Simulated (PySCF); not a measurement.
# C5H12OS: a tour of settings, part 2 of 2

PySCF 2.14.0. Atoms count from 0. Earlier steps stand in the parts before.

### 5 Indirect couplings: CAM-B3LYP/pcseg-1

Job settings and geometry (Å):

```
{"job": {"kind": "j", "xc": "CAM-B3LYP", "basis": "pcseg-1", "scf": {"guess": "huckel"}}, "charge": 0, "multiplicity": 1}
C     -2.252448     0.042325    -0.905501
C     -1.554708    -0.065566     0.444624
C     -0.085658     0.335342     0.366502
C      0.581538     0.356460     1.725834
S      0.746855    -0.961815    -0.708637
C      2.324398    -0.036276    -0.976004
O      1.073743    -2.067010     0.194028
H     -2.191968     1.060386    -1.285649
H     -1.793228    -0.625629    -1.629918
H     -3.301852    -0.224411    -0.810120
H     -1.615251    -1.092720     0.811566
H     -2.065311     0.576674     1.167359
H      0.019067     1.282783    -0.164487
H      0.796598    -0.669968     2.024770
H     -0.071739     0.801248     2.473399
H      1.511743     0.919588     1.710356
H      2.096409     0.886511    -1.495972
H      2.811250     0.153982    -0.027522
H      2.960760    -0.662653    -1.592477
```

With the program's defaults for keys left out, this is: CAM-B3LYP/pcseg-1 indirect spin-spin coupling, non-relativistic, gas phase.

Standard output:

```text
final grid: 143464 points
cycle   1  E = -663.3177648936  dE =  4.027e+00  |g| = 5.408e+00  |ddm| = 7.697e+00
cycle   2  E = -633.3812727743  dE =  2.994e+01  |g| = 1.034e+01  |ddm| = 1.605e+01
cycle   3  E = -669.7750560306  dE = -3.639e+01  |g| = 2.237e+00  |ddm| = 1.504e+01
cycle   4  E = -670.6970198867  dE = -9.220e-01  |g| = 9.111e-01  |ddm| = 3.112e+00
cycle   5  E = -670.8944498748  dE = -1.974e-01  |g| = 3.088e-01  |ddm| = 1.254e+00
cycle   6  E = -670.9150012114  dE = -2.055e-02  |g| = 1.035e-01  |ddm| = 4.676e-01
cycle   7  E = -670.9174334288  dE = -2.432e-03  |g| = 1.350e-02  |ddm| = 1.482e-01
cycle   8  E = -670.9174810049  dE = -4.758e-05  |g| = 7.095e-03  |ddm| = 2.467e-02
cycle   9  E = -670.9174922299  dE = -1.122e-05  |g| = 1.721e-03  |ddm| = 8.493e-03
cycle  10  E = -670.9174931361  dE = -9.062e-07  |g| = 5.841e-04  |ddm| = 3.729e-03
cycle  11  E = -670.9174932365  dE = -1.005e-07  |g| = 1.021e-04  |ddm| = 8.536e-04
cycle  12  E = -670.9174932405  dE = -4.004e-09  |g| = 6.860e-05  |ddm| = 2.977e-04
cycle  13  E = -670.9174932419  dE = -1.392e-09  |g| = 1.398e-05  |ddm| = 1.263e-04
cycle  14  E = -670.9174932420  dE = -8.686e-11  |g| = 3.993e-06  |ddm| = 3.915e-05
converged SCF energy = -670.9174932420

Indirect spin-spin couplings (Hz)
  i      j    bonds     total        FC       PSO       DSO        SD
  0 C    1 C    1     45.591    45.488    -0.098     0.201         -
  0 C    2 C    2     -0.963    -0.823    -0.185     0.045         -
  0 C    3 C    3      4.528     4.586     0.000    -0.059         -
  0 C    4 S    3      3.376     3.403    -0.040     0.013         -
  0 C    5 C    4      0.931     0.954     0.019    -0.042         -
  0 C    7 H    1    132.856   131.228     0.921     0.707         -
  0 C    8 H    1    135.506   133.942     0.813     0.751         -
  0 C    9 H    1    134.230   132.648     0.927     0.656         -
  0 C   10 H    2     -2.377    -2.453     0.189    -0.114         -
  0 C   11 H    2     -3.014    -3.036     0.170    -0.149         -
  0 C   12 H    3      3.224     3.069    -0.000     0.155         -
  0 C   13 H    4     -0.231    -0.160     0.168    -0.239         -
  0 C   15 H    4      0.959     1.042     0.201    -0.284         -
  0 C   18 H    5     -0.177    -0.068     0.110    -0.219         -
  1 C    2 C    1     48.128    48.510    -0.661     0.280         -
  1 C    3 C    2      0.608     0.749    -0.174     0.032         -
  1 C    4 S    2      3.357     3.345    -0.005     0.017         -
  1 C    5 C    3      2.706     2.750     0.022    -0.066         -
  1 C    6 O    3      0.073     0.132    -0.066     0.007         -
  1 C    7 H    2     -2.599    -2.670     0.176    -0.104         -
  1 C    8 H    2     -2.855    -2.988     0.200    -0.066         -
  1 C    9 H    2     -1.297    -1.379     0.212    -0.130         -
  1 C   10 H    1    138.788   137.201     0.565     1.022         -
  1 C   11 H    1    141.338   139.723     0.653     0.962         -
  1 C   12 H    2     -2.434    -2.500     0.042     0.023         -
  1 C   13 H    3      0.627     0.571     0.015     0.041         -
  1 C   14 H    3      4.181     4.043    -0.042     0.180         -
  1 C   15 H    3      7.994     8.111     0.241    -0.358         -
  1 C   17 H    4     -0.322    -0.215     0.128    -0.235         -
  1 C   18 H    4      0.501     0.672     0.171    -0.343         -
  2 C    3 C    1     49.766    50.392    -0.883     0.257         -
  2 C    4 S    1     -9.985    -9.898    -0.151     0.064         -
  2 C    5 C    2      0.664     0.792    -0.172     0.044         -
  2 C    6 O    2     -4.806    -4.455    -0.361     0.010         -
  2 C    7 H    3      2.595     2.481    -0.053     0.166         -
  2 C    8 H    3      1.569     1.499    -0.068     0.139         -
  2 C    9 H    3      9.417     9.519     0.231    -0.333         -
  2 C   10 H    2     -3.791    -3.934     0.021     0.123         -
  2 C   11 H    2     -1.169    -1.345     0.119     0.058         -
  2 C   12 H    1    145.844   144.250     0.317     1.277         -
  2 C   13 H    2     -5.069    -5.325     0.142     0.114         -
  2 C   14 H    2     -0.518    -0.668     0.154    -0.003         -
  2 C   15 H    2     -1.786    -1.765    -0.033     0.012         -
  2 C   16 H    3      0.286     0.178    -0.099     0.208         -
  2 C   17 H    3      2.541     2.486    -0.130     0.185         -
  2 C   18 H    3      6.436     6.683     0.128    -0.375         -
  3 C    4 S    2      0.404     0.369     0.027     0.008         -
  3 C    5 C    3      1.509     1.527    -0.038     0.021         -
  3 C    6 O    3     -2.003    -2.177     0.193    -0.020         -
  3 C    7 H    4     -0.265    -0.211     0.134    -0.188         -
  3 C    8 H    4     -0.362    -0.272     0.166    -0.257         -
  3 C    9 H    4      0.642     0.707     0.207    -0.272         -
  3 C   10 H    3      1.493     1.408    -0.002     0.087         -
  3 C   11 H    3      2.437     2.335    -0.005     0.107         -
  3 C   12 H    2     -2.120    -2.078     0.029    -0.071         -
  3 C   13 H    1    137.111   135.643     0.607     0.862         -
  3 C   14 H    1    138.333   136.679     0.880     0.774         -
  3 C   15 H    1    133.610   131.894     0.913     0.803         -
  3 C   17 H    4      0.288     0.084    -0.133     0.337         -
  4 S    5 C    1    -12.382   -12.215    -0.215     0.048         -
  4 S    7 H    4     -0.183    -0.225     0.042    -0.001         -
  4 S    8 H    4      0.273     0.056     0.080     0.137         -
  4 S    9 H    4      0.564     0.553     0.065    -0.054         -
  4 S   10 H    3      1.135     1.082    -0.011     0.064         -
  4 S   11 H    3      3.636     3.700     0.031    -0.095         -
  4 S   12 H    2      2.788     2.761    -0.008     0.035         -
  4 S   13 H    3      1.021     1.199    -0.219     0.042         -
  4 S   14 H    3      1.428     1.534    -0.006    -0.100         -
  4 S   15 H    3     -0.224    -0.085    -0.131    -0.008         -
  4 S   16 H    2      2.559     2.457     0.098     0.004         -
  4 S   17 H    2      1.033     1.148    -0.106    -0.009         -
  4 S   18 H    2      2.561     2.653    -0.091    -0.000         -
  5 C    6 O    2     -6.083    -6.235     0.124     0.027         -
  5 C   10 H    4     -0.387    -0.193     0.138    -0.331         -
  5 C   11 H    4      0.702     0.823     0.169    -0.290         -
  5 C   12 H    3      0.942     0.765    -0.072     0.248         -
  5 C   14 H    4      0.275     0.376     0.170    -0.270         -
  5 C   15 H    4      0.304     0.202    -0.170     0.272         -
  5 C   16 H    1    135.067   133.587     0.707     0.772         -
  5 C   17 H    1    144.992   143.685     0.501     0.805         -
  5 C   18 H    1    144.838   143.455     0.640     0.743         -
  6 O   10 H    4     -0.471    -0.154    -0.158    -0.158         -
  6 O   11 H    4     -0.293    -0.304    -0.146     0.157         -
  6 O   12 H    3      0.611     0.208     0.077     0.327         -
  6 O   14 H    4     -0.687    -0.757    -0.059     0.129         -
  6 O   16 H    3     -1.012    -1.550     0.190     0.348         -
  6 O   17 H    3     -0.634    -0.455    -0.168    -0.011         -
  6 O   18 H    3      0.176     0.481    -0.372     0.067         -
  7 H    8 H    2    -10.515   -10.164     1.941    -2.292         -
  7 H    9 H    2    -11.402   -10.896     2.050    -2.557         -
  7 H   10 H    3     10.868    11.705     1.807    -2.644         -
  7 H   11 H    3      2.295     2.354     0.330    -0.389         -
  7 H   12 H    4      0.549    -0.197    -1.138     1.884         -
  7 H   13 H    5     -0.215     0.164     0.787    -1.165         -
  7 H   15 H    5     -0.321    -0.099     0.506    -0.728         -
  7 H   17 H    6     -0.289     0.001     0.398    -0.687         -
  7 H   18 H    6     -0.341    -0.006     0.389    -0.724         -
  8 H    9 H    2    -11.671   -11.247     2.005    -2.429         -
  8 H   10 H    3      2.811     2.684     0.184    -0.058         -
  8 H   11 H    3     10.912    11.749     1.811    -2.649         -
  8 H   13 H    5     -0.316     0.034     0.482    -0.832         -
  8 H   14 H    5     -0.351     0.005     0.782    -1.138         -
  8 H   15 H    5     -0.496    -0.077     0.722    -1.141         -
  8 H   17 H    6     -0.544     0.010     0.462    -1.016         -
  8 H   18 H    6     -0.338     0.041     0.162    -0.541         -
  9 H   10 H    3      2.014     2.020     0.285    -0.291         -
  9 H   11 H    3      2.539     2.583     0.262    -0.306         -
  9 H   12 H    4     -0.434    -0.070     0.963    -1.328         -
  9 H   13 H    5     -0.310    -0.025     0.656    -0.940         -
  9 H   14 H    5     -0.235    -0.034     0.539    -0.740         -
  9 H   15 H    5     -0.247     0.140     0.852    -1.239         -
  9 H   16 H    6     -0.285     0.008     0.486    -0.779         -
  9 H   17 H    6     -0.396     0.038     0.664    -1.098         -
  9 H   18 H    6     -0.400     0.030     0.589    -1.019         -
 10 H   11 H    2    -12.009   -11.818     1.587    -1.778         -
 10 H   12 H    3      9.652    10.448     1.661    -2.457         -
 10 H   13 H    4      0.338    -0.190    -0.810     1.338         -
 10 H   14 H    4     -0.150    -0.248     0.013     0.085         -
 10 H   15 H    4     -0.740    -0.276     1.062    -1.526         -
 10 H   16 H    5     -0.564    -0.001     0.643    -1.206         -
 10 H   17 H    5     -0.452     0.010     0.520    -0.982         -
 10 H   18 H    5     -0.698    -0.013     0.628    -1.314         -
 11 H   12 H    3      1.646     1.626     0.364    -0.343         -
 11 H   13 H    4     -0.369    -0.253     0.433    -0.549         -
 11 H   14 H    4      0.397    -0.273    -1.230     1.900         -
 11 H   15 H    4     -0.434    -0.096     0.801    -1.138         -
 11 H   16 H    5     -0.381    -0.092     0.514    -0.803         -
 11 H   17 H    5     -0.320     0.004     0.591    -0.914         -
 11 H   18 H    5      0.313     0.871     0.796    -1.355         -
 12 H   13 H    3      9.008     9.754     1.612    -2.358         -
 12 H   14 H    3      0.402     0.594     0.649    -0.842         -
 12 H   15 H    3      5.093     4.799    -0.131     0.424         -
 12 H   16 H    4      1.222     0.294    -1.307     2.235         -
 12 H   18 H    4     -0.445     0.056     0.710    -1.210         -
 13 H   14 H    2    -12.790   -12.503     1.799    -2.086         -
 13 H   15 H    2    -11.484   -11.247     1.766    -2.003         -
 13 H   16 H    5     -0.417     0.013     0.631    -1.062         -
 13 H   17 H    5      0.520     0.113    -0.605     1.012         -
 13 H   18 H    5     -0.319     0.110     0.502    -0.931         -
 14 H   15 H    2    -11.183   -10.817     1.921    -2.288         -
 14 H   16 H    5     -0.263     0.043     0.653    -0.959         -
 14 H   17 H    5     -0.209    -0.051     0.550    -0.708         -
 14 H   18 H    5     -0.534     0.001     0.918    -1.452         -
 15 H   16 H    5      0.206    -0.006    -0.267     0.479         -
 15 H   17 H    5      1.003    -0.093    -1.873     2.970         -
 15 H   18 H    5     -0.255    -0.009     0.488    -0.733         -
 16 H   17 H    2     -9.666    -9.327     2.078    -2.417         -
 16 H   18 H    2    -10.685   -10.380     2.153    -2.458         -
 17 H   18 H    2    -10.409   -10.154     2.056    -2.312         -
```

Run time: 49 s. Hardware: 1 thread of Intel Xeon Platinum 8488C, shared host; peak memory 0.89 GiB.

The basis is not made for couplings: without tight functions at the nuclei these values are rough.

Beyond four bonds or across contacts, the largest of 1 Hz or more: H15–H17 1.0 Hz.

Couplings of 1 Hz or more over one to four bonds, nine at most for each number, with means over like pairs (isotopes 13C, 1H, 17O, 33S):

```csv
pair,bonds,J (Hz),Fermi contact (Hz),dihedral (°)
C2–H12,1,145.8,144.2,–
C5–H16,1,141.6,140.2,–
C1–H11,1,141.3,139.7,–
C1–H10,1,138.8,137.2,–
C3–H13,1,136.4,134.7,–
C0–H7,1,134.2,132.6,–
C2–C3,1,49.8,50.4,–
C1–C2,1,48.1,48.5,–
C0–C1,1,45.6,45.5,–
H10–H11,2,-12.0,-11.8,–
H13–H14,2,-11.8,-11.5,–
H7–H8,2,-11.2,-10.8,–
H16–H17,2,-10.3,-10.0,–
C5–O6,2,-6.1,-6.2,–
C2–O6,2,-4.8,-4.5,–
C2–H10,2,-3.8,-3.9,–
C1–S4,2,3.4,3.3,–
C0–H11,2,-3.0,-3.0,–
H10–H12,3,9.7,10.4,170
H7–H11,3,5.2,5.6,–
H7–H10,3,5.2,5.5,–
H12–H13,3,4.8,5.0,–
C0–C3,3,4.5,4.6,175
C2–H7,3,4.5,4.5,–
C1–H13,3,4.3,4.2,–
S4–H11,3,3.6,3.7,172
C0–S4,3,3.4,3.4,-66
```

Means hide unlike values in this fixed geometry: H7–H11 from 2.3 to 10.9 Hz; H7–H10 from 2.0 to 10.9 Hz; H12–H13 from 0.4 to 9.0 Hz. They hold only if the pairs exchange fast.

The spin-dipole term was not solved, so all couplings lack that part.

The response was solved for the nuclei of C, H alone, so couplings that need other nuclei can be missing.

Quadrupole couplings from the field gradients of the same density:

```csv
atom,isotope,eQq/h (MHz),η
S4,33S,32.3,0.21
O6,17O,-10.1,0.37
```

Shifts (PBE0/pcSseg-1, scaled to CDCl3) and these couplings together give the proton spectrum at 400 MHz below.

1H NMR δ 2.06 (s, 3H), 1.73 (m, 1H), 1.65 (m, 1H), 1.46 (m, 1H), 1.38 (m, 3H), 1.15 (m, 3H).

### 6 Ultraviolet spectrum: HF/ANO-RCC-VDZP

Same as in step 5 but for these lines:

```diff
@@ -1,2 +1,2 @@
-{"job": {"kind": "j", "xc": "CAM-B3LYP", "basis": "pcseg-1", "scf": {"guess": "huckel"}}, "charge": 0, "multiplicity": 1}
+{"job": {"kind": "uv", "xc": "HF", "basis": "ANO-RCC-VDZP", "nstates": 6, "ntriplets": 2, "tda": false}, "charge": 0, "multiplicity": 1}
 C     -2.252448     0.042325    -0.905501
```

With the program's defaults for keys left out, this is: TDDFT HF/ANO-RCC-VDZP, vertical, gas phase, core orbitals frozen in the response.

Standard output:

```text
final grid: 143464 points
cycle   1  E = -668.3094222998  dE =  1.527e+00  |g| = 7.799e-01  |ddm| = 5.799e+00
cycle   2  E = -668.3962294352  dE = -8.681e-02  |g| = 6.189e-01  |ddm| = 1.335e+00
cycle   3  E = -668.4757228014  dE = -7.949e-02  |g| = 9.155e-02  |ddm| = 5.782e-01
cycle   4  E = -668.4786017458  dE = -2.879e-03  |g| = 1.748e-02  |ddm| = 1.346e-01
cycle   5  E = -668.4787229414  dE = -1.212e-04  |g| = 5.139e-03  |ddm| = 3.151e-02
cycle   6  E = -668.4787352134  dE = -1.227e-05  |g| = 1.414e-03  |ddm| = 1.125e-02
cycle   7  E = -668.4787365464  dE = -1.333e-06  |g| = 5.012e-04  |ddm| = 4.304e-03
cycle   8  E = -668.4787367032  dE = -1.567e-07  |g| = 1.832e-04  |ddm| = 1.436e-03
cycle   9  E = -668.4787367309  dE = -2.775e-08  |g| = 5.442e-05  |ddm| = 6.634e-04
cycle  10  E = -668.4787367337  dE = -2.789e-09  |g| = 1.988e-05  |ddm| = 2.119e-04
cycle  11  E = -668.4787367340  dE = -3.301e-10  |g| = 6.911e-06  |ddm| = 7.412e-05
converged SCF energy = -668.4787367340

Static polarisability (au): isotropic 75.495, principal 69.367 71.390 85.729

Singlet excitations
state   eV       nm        f      main configurations
  1   6.8196    181.8   0.01294   H->L+5 0.39, H->L+8 0.23
  2   7.2289    171.5   0.14547   H->L+8 0.18, H->L+6 0.16, H->L+1 0.15
  3   8.0948    153.2   0.02610   H->L 0.70
  4   8.2182    150.9   0.00372   H-1->L+5 0.32, H-1->L+8 0.28
  5   8.8016    140.9   0.04030   H->L+2 0.23, H->L+1 0.21, H-1->L 0.08
  6   8.8993    139.3   0.07145   H-1->L 0.36, H->L+1 0.23, H-1->L+1 0.14

Triplet excitations (Tamm-Dancoff, eV): 5.6391 5.7909
```

Run time: 11 s. Hardware: 1 thread of Intel Xeon Platinum 8488C, shared host; peak memory 0.77 GiB.

Key values: HOMO -9.71 eV, LUMO 2.25 eV; lowest singlet 6.82 eV.

### 7 Comparing the runs: NMR shifts

Shifts (ppm) of some atoms, chosen among heavy atoms and hydrogens apart, means over like atoms, with basis size and wall time:

```csv
run,C2,C1,C0,C3,H12,H13,O6,functions,time
PBE0/pcSseg-1,65.0,28.9,14.9,8.8,1.72,1.36,24.9,186,31 s
WP04/pcSseg-1,68.0,30.9,16.6,11.4,1.83,1.40,33.0,186,36 s
```

### 8 Side by side: electronic excitations

Excitations and ground-state properties, with basis size and wall time:

```csv
run,lowest singlet (eV),brightest (eV),f,gap (eV),α (Å³),μ (D),functions,time
PBE0/def2-SVPD,5.75,5.95,0.043,7.08,12.86,3.66,246,48 s
HF/ANO-RCC-VDZP,6.82,7.23,0.145,11.96,11.19,4.23,162,11 s
```

### 9 Summary of results

The summary covers parts 1 to 2.

| quantity | value |
| --- | --- |
| 13C shifts against TMS (PBE0/pcSseg-1) | 65.0, 41.3, 28.9, 14.9, 8.8 ppm |
| 1H shifts against TMS (PBE0/pcSseg-1, means over atoms taken as alike) | 2.08, 1.72, 1.64, 1.44, 1.36, 1.11 ppm |
| 33S shifts against CS2 (PBE0/pcSseg-1) | 292 ppm |
| 17O shifts against H2O (PBE0/pcSseg-1) | 24.9 ppm |
| lowest singlet (PBE0/def2-SVPD) | 5.75 eV (216 nm), f = 0.018 |
| brightest single state of those computed | state 2, 5.95 eV, f = 0.043 |
| lowest triplet | 5.05 eV |
| largest coupling of the table (CAM-B3LYP/pcseg-1) | 1J(C,H) C2–H12, 145.8 Hz |
| range of the shift of O6 | 24.9 to 33.0 ppm |
| range of the lowest singlet | 5.75 to 6.82 eV |

In words: Single values in the summary come from the first sound run of each kind (PBE0/pcSseg-1; PBE0/def2-SVPD; CAM-B3LYP/pcseg-1), which need not be the best level. The first singlet state (HOMO→LUMO+1 0.70, HOMO→LUMO 0.19) lies at 5.75 eV and is weak; of the 6 states computed, the strongest absorption comes from state 2 at 5.95 eV. The lowest triplet lies 0.70 eV below the lowest singlet (triplets in Tamm-Dancoff, singlets in full TDDFT). Of the pairs tabulated at CAM-B3LYP/pcseg-1, C2–H12 couples most strongly (145.8 Hz; Fermi contact 144.2 Hz). Couplings across rotatable bonds belong to this one conformer; where others are populated, the observed values are averages. Among the atoms with a shift in every run: In ppm, O6 moves most: its shift spreads over 8.1 ppm, from 24.9 (PBE0/pcSseg-1) to 33.0 (WP04/pcSseg-1). The lowest singlet runs from 5.75 eV (PBE0/def2-SVPD) to 6.82 eV (HF/ANO-RCC-VDZP), while the orbital gap spans 7.08 to 11.96 eV. The lowest state need not be the same one in every run. Couplings from bases without tight functions are rough.
